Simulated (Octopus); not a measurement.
# BBr3 (SMILES BrB(Br)Br), step by step, part 2 of 4

Octopus 16.4. The steps go on from the part before.

## 3. Energy and gradient at PBEsol (scalar, in the pseudopotentials, pseudodojo_pbesol potentials, box margin 4 angstrom, extra states 0, grid spacing 0.196 angstrom, mix field default) (run 2)

Run with:

```console
$ OMP_NUM_THREADS=1 octopus > gs.log
```

Standard output:

```text
Version                : 16.4
************************** Calculation Mode **************************
Input: [CalculationMode = gs]
Input: [SpinComponents = unpolarized]
******************************* Space ********************************
Octopus will run in 3 dimension(s).
Octopus will treat the system as periodic in 0 dimension(s).
Input: [AllElectronType = no]
Input: [PseudopotentialSet = pseudodojo_pbesol]
Reading Coordinates from Coordinates block
****************************** Species *******************************
  Species 'Br'
    type             : pseudopotential
    file format      : UPF2
    valence charge   : 7.0
    atomic number    :  35
    form on file     : kleinman-bylander
    lmax             : 2
    llocal           : -1
    projectors per l : 2
    total projectors : 6
    application form : kleinman-bylander
    orbitals         :  4
    bound orbitals   :  4
  Species 'B'
    type             : pseudopotential
    file format      : UPF2
    valence charge   : 3.0
    atomic number    :   5
    form on file     : kleinman-bylander
    lmax             : 1
    llocal           : -1
    projectors per l : 2
    total projectors : 4
    application form : kleinman-bylander
    orbitals         :  4
    bound orbitals   :  4
Refinement of some symmetry elements was terminated before convergence was reached.
Some symmetry elements may remain unidentified.
***************************** Symmetries *****************************
Symmetry elements : (C3) 3*(C2) (S3) 4*(sigma)
Symmetry group    : D3h
Input: [CurvMethod = curv_affine]
Input: [DerivativesStencil = stencil_star]
Input: [SmearingFunction = semiconducting]
Input: [SymmetrizeDensity = no]
******************************* States *******************************
Total electronic charge  =       24.000
Number of states         =       12
States block-size        =        4
************************** Parallelization ***************************
Info: Octopus will run in *serial*
******************************** Grid ********************************
Simulation Box:
  Type = minimum
  Radius  [A] =   4.000
Main mesh:
  Spacing [A] = ( 0.196, 0.196, 0.196)    volume/point [A^3] =      0.00753
  # inner mesh =      71551
  # total mesh =     105091
  Grid Cutoff [eV] =   978.837272    Grid Cutoff [Ry] =    71.943219
Input: [StatesPack = yes]
Input: [StatesOrthogonalization = cholesky_serial]
Info: the XCFunctional has been selected to match the pseudopotentials
      used in the calculation.
**************************** Theory Level ****************************
Input: [TheoryLevel = kohn_sham]
Exchange-correlation:
  Exchange
    Perdew, Burke & Ernzerhof SOL (GGA)
  Correlation
    Perdew, Burke & Ernzerhof SOL (GGA)
****************************** Hartree *******************************
Input: [DressedOrbitals = no]
The chosen Poisson solver is 'interpolating scaling functions'
Input: [FilterPotentials = filter_TS]
Info: Pseudopotential for Br
  Radii for localized parts:
    local part     =  1.2 A
    non-local part =  1.5 A
    orbitals       =  4.5 A
Info: Pseudopotential for B
  Radii for localized parts:
    local part     =  1.1 A
    non-local part =  1.0 A
    orbitals       =  5.7 A
Input: [RelativisticCorrection = non_relativistic]
Input: [DFTULevel = dft_u_none]
Input: [MagneticConstrain = 0]
****************** Approximate memory requirements *******************
Mesh
  global  :       0.8 MiB
  local   :       3.2 MiB
  total   :       4.0 MiB
States
  real    :       9.6 MiB (par_kpoints + par_states + par_domains)
  complex :      19.2 MiB (par_kpoints + par_states + par_domains)
Info: Generating external potential
      done.
Input: [InteractionTiming = timing_exact]
Info: Octopus initialization completed.
Info: Starting calculation mode.
Info: Allocating ground state wave-functions
      Block       1 contains       4 states:       1 -       4
      Block       2 contains       4 states:       5 -       8
      Block       3 contains       4 states:       9 -      12
Info: Ground-state allocation done.
Info: Could not find 'restart/gs' directory for restart.
Info: No restart information will be read.
** Warning:
**   Unable to read wavefunctions.
**   Starting from scratch!
**************************** Eigensolver *****************************
Input: [Eigensolver = cg]
Input: [Preconditioner = pre_filter]
Input: [PreconditionerFilterFactor = 0.5000]
Input: [SubspaceDiagonalization = standard]
Input: [MixField = potential] (what to mix during SCF cycles)
Input: [MixingScheme = broyden]
Info: Mixing uses    4 steps and restarts after   20 steps.
Input: [LCAOStart = lcao_states]
Input: [LCAOScaleFactor = 1.000]
Input: [LCAOMaximumOrbitalRadius = 10.58 A]
Info: Double-precision storage for     4 extra orbitals will be allocated.
Info: Unnormalized total charge =     23.997286
Info: Renormalized total charge =     24.000000
Info: Setting up Hamiltonian.
Info: Performing initial LCAO calculation with     16 orbitals.
Info: Getting Hamiltonian matrix elements.
Eigenvalues [eV]
 #st  Spin   Eigenvalue      Occupation
   1   --   -22.168362       2.000000
   2   --   -21.179625       2.000000
   3   --   -21.179313       2.000000
   4   --   -13.014982       2.000000
   5   --   -10.766606       2.000000
   6   --   -10.766321       2.000000
   7   --    -9.644558       2.000000
   8   --    -8.333300       2.000000
   9   --    -8.333118       2.000000
  10   --    -8.206317       2.000000
  11   --    -8.206194       2.000000
  12   --    -7.639203       2.000000
Info: Ground-state restart information will be written to 'restart/gs'.
Info: SCF using real wavefunctions.
Info: Starting SCF iteration.
*********************** SCF CYCLE ITER #    1 ************************
 etot  = -1.38700653E+03 abs_ev   =  4.64E+00 rel_ev   =  1.53E-02
 ediff =        5.10E+01 abs_dens =  1.56E+00 rel_dens =  6.48E-02
Converged eigenvectors: 0
#  State  Eigenvalue [eV]  Occupation    Error
      1      -22.334785    2.000000   ( 3.1E-02)
      2      -21.285683    2.000000   ( 3.0E-02)
      3      -21.285418    2.000000   ( 3.0E-02)
      4      -13.420781    2.000000   ( 5.6E-02)
      5      -11.198365    2.000000   ( 5.0E-02)
      6      -11.198316    2.000000   ( 5.0E-02)
      7       -9.888853    2.000000   ( 3.7E-02)
      8       -8.469094    2.000000   ( 2.8E-02)
      9       -8.468924    2.000000   ( 2.8E-02)
     10       -8.276413    2.000000   ( 2.1E-02)
     11       -8.276237    2.000000   ( 2.1E-02)
     12       -7.654931    2.000000   ( 1.1E-02)
                                                                     ^
*********************** SCF CYCLE ITER #    2 ************************
 etot  = -1.38527688E+03 abs_ev   =  6.61E+00 rel_ev   =  2.23E-02
 ediff =        6.36E-02 abs_dens =  2.79E-01 rel_dens =  1.16E-02
Converged eigenvectors: 0
#  State  Eigenvalue [eV]  Occupation    Error
      1      -22.002251    2.000000   ( 4.0E-03)
      2      -20.967032    2.000000   ( 4.0E-03)
      3      -20.966920    2.000000   ( 4.0E-03)
      4      -13.170713    2.000000   ( 9.6E-03)
      5      -10.931691    2.000000   ( 7.9E-03)
      6      -10.931631    2.000000   ( 7.9E-03)
      7       -9.653926    2.000000   ( 5.9E-03)
      8       -8.190865    2.000000   ( 4.6E-03)
      9       -8.190784    2.000000   ( 4.4E-03)
     10       -8.041192    2.000000   ( 3.1E-03)
     11       -8.041037    2.000000   ( 3.2E-03)
     12       -7.366626    2.000000   ( 1.6E-03)
                                                                     ^
[eigenvalue tables of the cycles between left out]
*********************** SCF CYCLE ITER #    3 ************************
 etot  = -1.38496775E+03 abs_ev   =  6.80E-01 rel_ev   =  2.30E-03
 ediff =        1.14E-02 abs_dens =  4.36E-02 rel_dens =  1.81E-03
*********************** SCF CYCLE ITER #    4 ************************
 etot  = -1.38123573E+03 abs_ev   =  5.89E-01 rel_ev   =  1.99E-03
 ediff =        1.37E-01 abs_dens =  4.08E-01 rel_dens =  1.70E-02
*********************** SCF CYCLE ITER #    5 ************************
 etot  = -1.32262390E+03 abs_ev   =  2.56E+01 rel_ev   =  9.43E-02
 ediff =        2.15E+00 abs_dens =  1.35E+00 rel_dens =  5.61E-02
*********************** SCF CYCLE ITER #    6 ************************
 etot  = -1.33381067E+03 abs_ev   =  6.03E+00 rel_ev   =  2.17E-02
 ediff =        4.11E-01 abs_dens =  3.76E-01 rel_dens =  1.57E-02
*********************** SCF CYCLE ITER #    7 ************************
 etot  = -1.34441726E+03 abs_ev   =  3.76E+00 rel_ev   =  1.34E-02
 ediff =        3.90E-01 abs_dens =  3.28E-01 rel_dens =  1.37E-02
*********************** SCF CYCLE ITER #    8 ************************
 etot  = -1.36044690E+03 abs_ev   =  5.02E+00 rel_ev   =  1.76E-02
 ediff =        5.89E-01 abs_dens =  5.68E-01 rel_dens =  2.37E-02
*********************** SCF CYCLE ITER #    9 ************************
 etot  = -1.36024558E+03 abs_ev   =  7.50E-01 rel_ev   =  2.63E-03
 ediff =        7.40E-03 abs_dens =  7.87E-02 rel_dens =  3.28E-03
*********************** SCF CYCLE ITER #   10 ************************
 etot  = -1.36226595E+03 abs_ev   =  3.38E-01 rel_ev   =  1.18E-03
 ediff =        7.42E-02 abs_dens =  8.97E-02 rel_dens =  3.74E-03
*********************** SCF CYCLE ITER #   11 ************************
 etot  = -1.36448422E+03 abs_ev   =  7.57E-01 rel_ev   =  2.64E-03
 ediff =        8.15E-02 abs_dens =  6.53E-02 rel_dens =  2.72E-03
*********************** SCF CYCLE ITER #   12 ************************
 etot  = -1.36494913E+03 abs_ev   =  1.85E-01 rel_ev   =  6.46E-04
 ediff =        1.71E-02 abs_dens =  1.72E-02 rel_dens =  7.16E-04
*********************** SCF CYCLE ITER #   13 ************************
 etot  = -1.36487829E+03 abs_ev   =  6.02E-02 rel_ev   =  2.10E-04
 ediff =        2.60E-03 abs_dens =  5.28E-03 rel_dens =  2.20E-04
*********************** SCF CYCLE ITER #   14 ************************
 etot  = -1.36465045E+03 abs_ev   =  1.15E-01 rel_ev   =  4.00E-04
 ediff =        8.37E-03 abs_dens =  3.98E-03 rel_dens =  1.66E-04
*********************** SCF CYCLE ITER #   15 ************************
 etot  = -1.36459286E+03 abs_ev   =  1.31E-02 rel_ev   =  4.57E-05
 ediff =        2.12E-03 abs_dens =  1.95E-03 rel_dens =  8.11E-05
*********************** SCF CYCLE ITER #   16 ************************
 etot  = -1.36460663E+03 abs_ev   =  8.61E-03 rel_ev   =  3.00E-05
 ediff =        5.06E-04 abs_dens =  2.37E-04 rel_dens =  9.86E-06
*********************** SCF CYCLE ITER #   17 ************************
 etot  = -1.36462672E+03 abs_ev   =  7.91E-03 rel_ev   =  2.76E-05
 ediff =        7.38E-04 abs_dens =  5.01E-04 rel_dens =  2.09E-05
*********************** SCF CYCLE ITER #   18 ************************
 etot  = -1.36462350E+03 abs_ev   =  2.22E-03 rel_ev   =  7.74E-06
 ediff =        1.18E-04 abs_dens =  7.48E-05 rel_dens =  3.12E-06
*********************** SCF CYCLE ITER #   19 ************************
 etot  = -1.36461735E+03 abs_ev   =  2.40E-03 rel_ev   =  8.39E-06
 ediff =        2.26E-04 abs_dens =  1.62E-04 rel_dens =  6.74E-06
*********************** SCF CYCLE ITER #   20 ************************
 etot  = -1.36461791E+03 abs_ev   =  3.98E-04 rel_ev   =  1.39E-06
 ediff =        2.04E-05 abs_dens =  2.52E-05 rel_dens =  1.05E-06
*********************** SCF CYCLE ITER #   21 ************************
 etot  = -1.36461705E+03 abs_ev   =  3.32E-04 rel_ev   =  1.16E-06
 ediff =        3.16E-05 abs_dens =  2.44E-05 rel_dens =  1.02E-06
*********************** SCF CYCLE ITER #   22 ************************
 etot  = -1.36461738E+03 abs_ev   =  1.48E-04 rel_ev   =  5.15E-07
 ediff =        1.20E-05 abs_dens =  8.10E-06 rel_dens =  3.37E-07
Converged eigenvectors: 0
#  State  Eigenvalue [eV]  Occupation    Error
      1      -21.476286    2.000000   ( 4.5E-07)
      2      -20.495924    2.000000   ( 6.2E-07)
      3      -20.495915    2.000000   ( 3.9E-07)
      4      -12.702696    2.000000   ( 6.5E-07)
      5      -10.446699    2.000000   ( 3.4E-07)
      6      -10.446619    2.000000   ( 1.1E-06)
      7       -9.248525    2.000000   ( 9.4E-08)
      8       -7.768669    2.000000   ( 1.7E-07)
      9       -7.768633    2.000000   ( 3.7E-07)
     10       -7.701501    2.000000   ( 1.4E-07)
     11       -7.701420    2.000000   ( 5.6E-08)
     12       -6.953487    2.000000   ( 3.0E-07)
                                                                     ^
*********************** SCF CYCLE ITER #   23 ************************
 etot  = -1.36461753E+03 abs_ev   =  6.52E-05 rel_ev   =  2.28E-07
 ediff =        5.83E-06 abs_dens =  3.64E-06 rel_dens =  1.52E-07
Converged eigenvectors: 0
#  State  Eigenvalue [eV]  Occupation    Error
      1      -21.476289    2.000000   ( 2.6E-07)
      2      -20.495927    2.000000   ( 5.3E-08)
      3      -20.495918    2.000000   ( 2.5E-07)
      4      -12.702699    2.000000   ( 4.4E-07)
      5      -10.446701    2.000000   ( 2.2E-07)
      6      -10.446622    2.000000   ( 1.9E-07)
      7       -9.248528    2.000000   ( 7.3E-08)
      8       -7.768671    2.000000   ( 1.2E-07)
      9       -7.768635    2.000000   ( 1.1E-07)
     10       -7.701504    2.000000   ( 9.6E-08)
     11       -7.701423    2.000000   ( 8.4E-08)
     12       -6.953490    2.000000   ( 2.1E-07)
                                                                     ^
Info: SCF converged in   23 iterations
** Warning:
**   Some of the states are not fully converged!
Info: Number of matrix-vector products:       1928
Octopus emitted 2 warnings.
```

Wall time 11 s (1 thread of Arm Neoverse V2, shared host); peak memory 0.09 GiB.

(Part 2 of 4 ends here.)
